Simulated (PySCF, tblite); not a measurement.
**C6H9FSeSi: geometry, infrared bands and NMR shifts**

Aim: predict the infrared bands and NMR shifts of C6H9FSeSi (`C#CC[Se]C[Si@@H](F)C=C`).

The runs use tblite 0.8.0 and PySCF 2.14.0, with density-fitted response routines of our own; the level of theory stands in each step. All values are computed, except where a source is named. Atoms count from 0, in the outputs and in this text.

### 1 The starting structure

18 atoms, charge 0, multiplicity 1; geometry from: force field or distance geometry start.

Bonds of the start (Å): C0–C1 1.22, C1–C2 1.45, C2–Se3 1.95, Se3–C4 1.92, C4–Si5 1.86, Si5–F6 1.69, Si5–C7 1.84, C7–C8 1.32, C0–H9 1.07, C2–H10 1.12, C2–H11 1.10, C4–H12 1.09, C4–H13 1.10, Si5–H14 1.48, C7–H15 1.08, C8–H16 1.09, C8–H17 1.08.

### 2 Geometry optimisation with GFN2-xTB

The job: settings as JSON, then the geometry in Å.

```
{"job": {"kind": "relax", "xc": "GFN2-xTB", "basis": "xTB"}, "charge": 0, "multiplicity": 1}
C      5.064400    -0.739600    -0.235600
C      3.922400    -0.333000    -0.380500
C      2.563100     0.130700    -0.553600
Se     1.410800    -1.031800     0.513800
C     -0.313900    -1.175800    -0.314000
Si    -1.349500     0.262700     0.265600
F     -0.928700     1.612500    -0.661500
C     -3.108200    -0.221100     0.001200
C     -3.918200    -0.219300     1.043100
H      6.067200    -1.084000    -0.122100
H      2.231100     0.048700    -1.617600
H      2.452500     1.172700    -0.232800
H     -0.207900    -1.189700    -1.399200
H     -0.803700    -2.099300     0.043000
H     -1.105800     0.549400     1.700700
H     -3.422900    -0.500400    -0.995900
H     -4.961300    -0.497200     0.899700
H     -3.600200     0.056200     2.034100
```

Launch:

```sh
> OMP_NUM_THREADS=1 python probes_run.py task.json out
```

The driver reads the jobs from task.json and runs them one after another.

The program printed:

```text
step      E/eV     max force
  0    -734.20411    2.157
  1    -734.26183    5.316
  2    -734.40500    1.071
  3    -734.44332    0.591
  4    -734.47021    0.439
  5    -734.49688    0.585
  6    -734.51735    0.406
  7    -734.53742    0.344
  8    -734.55107    0.264
  9    -734.56290    0.251
 10    -734.57431    0.274
 11    -734.58369    0.232
 12    -734.58923    0.184
 13    -734.59261    0.133
 14    -734.59549    0.148
 15    -734.59885    0.150
 16    -734.60294    0.157
 17    -734.60722    0.132
 18    -734.61123    0.144
 19    -734.61527    0.152
 20    -734.61942    0.151
 21    -734.62357    0.153
 22    -734.62771    0.187
 23    -734.63126    0.193
 24    -734.63395    0.135
 25    -734.63604    0.103
 26    -734.63767    0.092
 27    -734.63904    0.098
 28    -734.64025    0.100
 29    -734.64129    0.082
 30    -734.64215    0.062
 31    -734.64290    0.068
 32    -734.64372    0.089
 33    -734.64485    0.106
 34    -734.64636    0.105
 35    -734.64794    0.097
 36    -734.64925    0.075
 37    -734.65030    0.067
 38    -734.65132    0.078
 39    -734.65233    0.086
 40    -734.65316    0.059
 41    -734.65390    0.059
 42    -734.65483    0.082
 43    -734.65601    0.101
 44    -734.65721    0.103
 45    -734.65816    0.066
 46    -734.65891    0.068
 47    -734.65958    0.099
 48    -734.66021    0.130
 49    -734.66081    0.081
 50    -734.66153    0.084
 51    -734.66259    0.082
 52    -734.66434    0.125
 53    -734.66637    0.129
 54    -734.66795    0.100
 55    -734.66910    0.097
 56    -734.67023    0.073
 57    -734.67169    0.108
 58    -734.67347    0.119
 59    -734.67524    0.105
 60    -734.67686    0.106
 61    -734.67844    0.109
 62    -734.68001    0.109
 63    -734.68132    0.087
 64    -734.68246    0.082
 65    -734.68376    0.158
 66    -734.68525    0.108
 67    -734.68708    0.117
 68    -734.68940    0.115
 69    -734.69146    0.144
 70    -734.69364    0.153
 71    -734.69594    0.142
 72    -734.69743    0.067
 73    -734.69821    0.061
 74    -734.69878    0.117
 75    -734.69935    0.094
 76    -734.69988    0.040
 77    -734.70015    0.037
 78    -734.70030    0.033
 79    -734.70052    0.029
 80    -734.70077    0.029
 81    -734.70101    0.030
 82    -734.70117    0.027
 83    -734.70130    0.022
 84    -734.70146    0.027
 85    -734.70165    0.029
 86    -734.70179    0.024
 87    -734.70186    0.021
 88    -734.70190    0.020
 89    -734.70197    0.022
 90    -734.70209    0.029
 91    -734.70223    0.027
 92    -734.70234    0.020
 93    -734.70240    0.018
 94    -734.70245    0.020
 95    -734.70252    0.019
 96    -734.70260    0.017
 97    -734.70268    0.019
 98    -734.70273    0.019
 99    -734.70277    0.014
100    -734.70279    0.014
101    -734.70282    0.017
102    -734.70285    0.014
103    -734.70288    0.015
104    -734.70289    0.012
105    -734.70291    0.010
```

Relaxation path: (not every step is listed)

```tsv
step	energy from step 0 (eV)	largest force (eV/Å)
0	0.0000	2.1574
1	-0.0577	5.3160
2	-0.2009	1.0707
3	-0.2392	0.5909
4	-0.2661	0.4390
5	-0.2928	0.5846
6	-0.3132	0.4056
7	-0.3333	0.3438
8	-0.3470	0.2636
17	-0.4031	0.1317
26	-0.4336	0.0919
35	-0.4438	0.0969
44	-0.4531	0.1025
53	-0.4623	0.1294
62	-0.4759	0.1092
71	-0.4918	0.1421
80	-0.4967	0.0289
89	-0.4979	0.0220
98	-0.4986	0.0186
100	-0.4987	0.0143
101	-0.4987	0.0171
102	-0.4987	0.0144
103	-0.4988	0.0149
104	-0.4988	0.0124
105	-0.4988	0.0103
```

Close pairs (by a distance rule), those that changed most:

```tsv
bond	before (Å)	after (Å)	change (Å)
Si5–F6	1.691	1.621	-0.069
Se3–C4	1.918	1.974	+0.055
C4–Si5	1.865	1.906	+0.041
C2–Se3	1.954	1.992	+0.038
Si5–C7	1.843	1.877	+0.034
Si5–H14	1.484	1.454	-0.029
C2–H10	1.118	1.093	-0.025
C0–C1	1.221	1.198	-0.023
```

The next job starts from the end point, and lists it.

### 3 Harmonic vibrations with GFN2-xTB

The job: settings as JSON, then the geometry in Å.

```
{"job": {"kind": "ir", "xc": "GFN2-xTB", "basis": "xTB"}, "charge": 0, "multiplicity": 1}
C      4.958056    -0.231391    -0.307227
C      3.763295    -0.169691    -0.366671
C      2.329978    -0.120475    -0.431316
Se     1.525066    -1.727451     0.428435
C     -0.311044    -1.482150    -0.253057
Si    -1.122892     0.167522     0.249182
F     -0.563695     1.267375    -0.802821
C     -2.981869     0.090129     0.002779
C     -3.871064    -0.065808     0.971226
H      6.005163    -0.268499    -0.262187
H      1.985769    -0.118413    -1.468421
H      1.946706     0.759014     0.091307
H     -0.268450    -1.601811    -1.337353
H     -0.861697    -2.329754     0.153302
H     -0.688184     0.649588     1.550638
H     -3.344189     0.189217    -1.014347
H     -4.932855    -0.100574     0.781581
H     -3.576853    -0.165270     2.003294
```

The program printed:

```text
mode    cm-1     km/mol
  1      18.5      0.21
  2      20.7      0.31
  3      41.9      1.31
  4      51.5      1.45
  5      95.8      3.20
  6     103.4      1.69
  7     128.8      0.69
  8     165.9      6.92
  9     196.2     10.06
 10     228.6      7.52
 11     287.6      0.67
 12     326.6      9.53
 13     352.5      1.00
 14     478.8      8.10
 15     548.8     15.09
 16     560.3     33.63
 17     616.8     54.03
 18     636.4     27.87
 19     654.4    186.76
 20     674.0     24.66
 21     693.3     41.63
 22     698.8     28.89
 23     761.6    197.59
 24     804.0    199.27
 25     810.6     41.31
 26     925.5     14.78
 27    1004.8      0.85
 28    1010.0      4.18
 29    1023.6     19.59
 30    1033.0     13.42
 31    1089.5      0.27
 32    1134.2      5.98
 33    1159.8     22.34
 34    1270.2      2.56
 35    1392.1      5.19
 36    1410.3      6.14
 37    1420.5      2.94
 38    1671.4     19.15
 39    2279.6      8.32
 40    2330.4    201.48
 41    2935.8      9.63
 42    2942.1      9.01
 43    2947.1     14.44
 44    2988.4     15.02
 45    3025.5     25.58
 46    3082.1     31.16
 47    3107.7     40.42
 48    3399.9      7.57
```

The strongest bands and the atoms that carry them (share of the mass-weighted mode):

```tsv
cm⁻¹	km/mol	atoms
617	54.0	H14 60 %, C4 11 %, H13 10 %
654	186.8	H14 82 %
693	41.6	C4 26 %, H12 21 %, H14 13 %, H13 13 %
762	197.6	Si5 41 %, C4 25 %, C7 13 %
804	199.3	Si5 38 %, F6 36 %
811	41.3	H10 27 %, H11 27 %, C2 21 %
2330	201.5	H14 97 %
3108	40.4	H17 76 %, H16 14 %
```

### 4 NMR shieldings: PBE0/pcSseg-1

The job, as its differences from that of step 3:

```diff
@@ -1,2 +1,2 @@
-{"job": {"kind": "ir", "xc": "GFN2-xTB", "basis": "xTB"}, "charge": 0, "multiplicity": 1}
+{"job": {"kind": "nmr", "xc": "PBE0", "basis": "pcSseg-1"}, "charge": 0, "multiplicity": 1}
 C      4.958056    -0.231391    -0.307227
```

Level: GIAO PBE0/pcSseg-1 NMR shielding, non-relativistic, gas phase.

The program printed:

```text
coarse grid: 72376 points
cycle   1  E = -3023.7207869366  dE = -1.300e-01  |g| = 9.250e-01  |ddm| = 4.236e+00
cycle   2  E = -3023.6789868431  dE =  4.180e-02  |g| = 9.574e-01  |ddm| = 1.379e+00
cycle   3  E = -3023.8095826910  dE = -1.306e-01  |g| = 2.140e-01  |ddm| = 9.046e-01
cycle   4  E = -3023.8157655152  dE = -6.183e-03  |g| = 6.832e-02  |ddm| = 1.940e-01
cycle   5  E = -3023.8165468051  dE = -7.813e-04  |g| = 3.249e-02  |ddm| = 6.347e-02
cycle   6  E = -3023.8167953199  dE = -2.485e-04  |g| = 6.204e-03  |ddm| = 2.590e-02
cycle   7  E = -3023.8168049342  dE = -9.614e-06  |g| = 1.377e-03  |ddm| = 7.429e-03
final grid: 152200 points
cycle   8  E = -3023.8168894887  dE =  3.809e-07  |g| = 1.982e-03  |ddm| = 5.290e-03
cycle   9  E = -3023.8168880924  dE =  1.396e-06  |g| = 3.156e-03  |ddm| = 5.483e-03
cycle  10  E = -3023.8168904507  dE = -2.358e-06  |g| = 4.798e-04  |ddm| = 3.119e-03
cycle  11  E = -3023.8168905071  dE = -5.635e-08  |g| = 9.059e-05  |ddm| = 4.086e-04
cycle  12  E = -3023.8168905090  dE = -1.928e-09  |g| = 1.939e-05  |ddm| = 9.388e-05
cycle  13  E = -3023.8168905091  dE = -7.003e-11  |g| = 1.998e-06  |ddm| = 1.629e-05
converged SCF energy = -3023.8168905091

GIAO shielding tensors (ppm)
atom      isotropic    diamagn.    paramagn.     s11        s22        s33       span
  0 C      107.483     255.691    -148.208     36.717     39.067    246.665    209.948
  1 C      103.123     251.472    -148.349      1.534      8.392    299.441    297.908
  2 C      164.855     249.801     -84.946    137.920    173.956    182.688     44.769
  3 Se    1528.449    2997.308   -1468.859   1191.646   1350.567   2043.133    851.488
  4 C      167.193     255.481     -88.288    149.500    175.042    177.037     27.537
  5 Si     328.263     880.106    -551.843    303.024    327.436    354.327     51.303
  6 F      370.499     473.020    -102.522    353.999    363.829    393.667     39.668
  7 C       43.420     263.487    -220.068    -74.086     36.421    167.924    242.009
  8 C       43.698     251.667    -207.969    -83.831     43.455    171.470    255.302
  9 H       30.053      33.153      -3.100     24.810     24.823     40.525     15.716
 10 H       28.474      28.875      -0.401     22.039     29.111     34.271     12.232
 11 H       27.779      30.016      -2.237     20.756     29.004     33.577     12.821
 12 H       29.358      31.693      -2.335     22.816     28.845     36.412     13.596
 13 H       30.800      31.326      -0.526     24.217     28.921     39.263     15.046
 14 H       26.395      30.575      -4.180     23.456     25.440     30.289      6.833
 15 H       25.196      30.249      -5.053     22.341     24.913     28.334      5.994
 16 H       25.227      25.955      -0.728     22.153     24.672     28.856      6.703
 17 H       25.594      30.762      -5.168     21.543     24.965     30.274      8.731
```

It took 98 s on 1 thread of Arm Neoverse N1, shared host; peak memory 1 GiB.

Shifts follow as δ = σ(reference) − σ, with reference shieldings (ppm) from runs at the same level and on the same kind of geometry: 1H TMS 31.72, 13C TMS 186.9, 29Si TMS 349.2, 19F CFCl3 170.9, 77Se Me2Se 1758. The references are single molecules in the gas phase, so shifts against H2O, NH3, PH3, H3PO4 or CFCl3 are not on the usual liquid scales and can be off by tens of ppm.

```tsv
atoms	environment	σ (ppm)	δ (ppm)
C7	alkene CH	43.4	143.5
C8	terminal =CH2 carbon	43.7	143.2
C1	alkyne carbon	103.1	83.8
C0	terminal alkyne carbon	107.5	79.4
C2	propargylic sp3 CH2 bonded to Se	164.9	22.1
C4	sp3 CH2 bonded to Se and Si	167.2	19.7
H15	hydrogen on an alkene CH	25.20	6.52
H16	hydrogen on a terminal =CH2 carbon	25.23	6.49
H17	hydrogen on a terminal =CH2 carbon	25.59	6.12
H14	hydrogen on a silicon bonded to 2 C, F	26.40	5.32
H11	hydrogen on a propargylic sp3 CH2 bonded to Se	27.78	3.94
H10	hydrogen on a propargylic sp3 CH2 bonded to Se	28.47	3.24
H12	hydrogen on an sp3 CH2 bonded to Se and Si	29.36	2.36
H9	hydrogen on a terminal alkyne carbon	30.05	1.66
H13	hydrogen on an sp3 CH2 bonded to Se and Si	30.80	0.92
Se3	selenium bonded to 2 C	1528	230
Si5	silicon bonded to 2 C, F, H	328.3	20.9
F6	fluorine bonded to Si	370.5	-199.6
```

Charges from the same density, by scheme (e):

```tsv
atoms	Mulliken	IAO	Hirshfeld	ESP fit
C0	-0.33	-0.24	-0.11	-0.42
C1	0.23	-0.02	-0.05	0.13
C2	-0.30	-0.38	-0.07	-0.48
Se3	-0.07	0.15	0.05	0.02
C4	-0.62	-0.69	-0.19	-0.96
Si5	1.11	1.21	0.43	1.04
F6	-0.43	-0.54	-0.20	-0.38
C7	-0.51	-0.45	-0.14	-0.47
C8	-0.15	-0.27	-0.07	-0.29
```

Mayer bond orders: C0–C1 2.47, C1–C2 1.12, C2–Se3 1.00, Se3–C4 1.01, C4–Si5 0.85, Si5–F6 0.89, Si5–C7 0.89, C7–C8 1.98.

### 5 Summary of results

| quantity | value |
| --- | --- |
| strongest single infrared mode (GFN2-xTB) | 2330 cm⁻¹, 201 km/mol |
| zero-point energy (GFN2-xTB) | 78.0 kcal/mol |
| 13C shifts against TMS (PBE0/pcSseg-1) | 143.5, 143.2, 83.8, 79.4, 22.1, 19.7 ppm |
| 1H shifts against TMS (PBE0/pcSseg-1) | 6.52, 6.49, 6.12, 5.32, 3.94, 3.24, 2.36, 1.66, 0.92 ppm |
| 77Se shifts against Me2Se (PBE0/pcSseg-1) | 230 ppm |
| 29Si shifts against TMS (PBE0/pcSseg-1) | 20.9 ppm |
| 19F shifts against CFCl3 (PBE0/pcSseg-1) | -199.6 ppm |

In words: Over 105 steps the energy fell by 0.499 eV; of the close pairs, Si5–F6 changed most, 1.691 to 1.621 Å. All 48 modes are real, so the xTB geometry is a minimum. The strongest single mode, at 2330 cm⁻¹, moves mainly H14. GFN2-xTB is a fitted tight-binding method: band positions and strengths are rough. Its intensities can rank the bands wrongly. The most deshielded carbon is C7 (alkene CH), at 143.5 ppm: as expected for a trigonal carbon in a double bond. H15 (hydrogen on an alkene CH) lies farthest downfield among hydrogen, at 6.52 ppm; a vinylic proton, deshielded by the sp2 carbon and the C=C anisotropy. At PBE0/pcSseg-1: The largest span, 851 ppm, is at Se3, where the paramagnetic term is -1469 ppm. Spin-orbit coupling is left out, which matters for shieldings and couplings at and beside the heavy atoms.
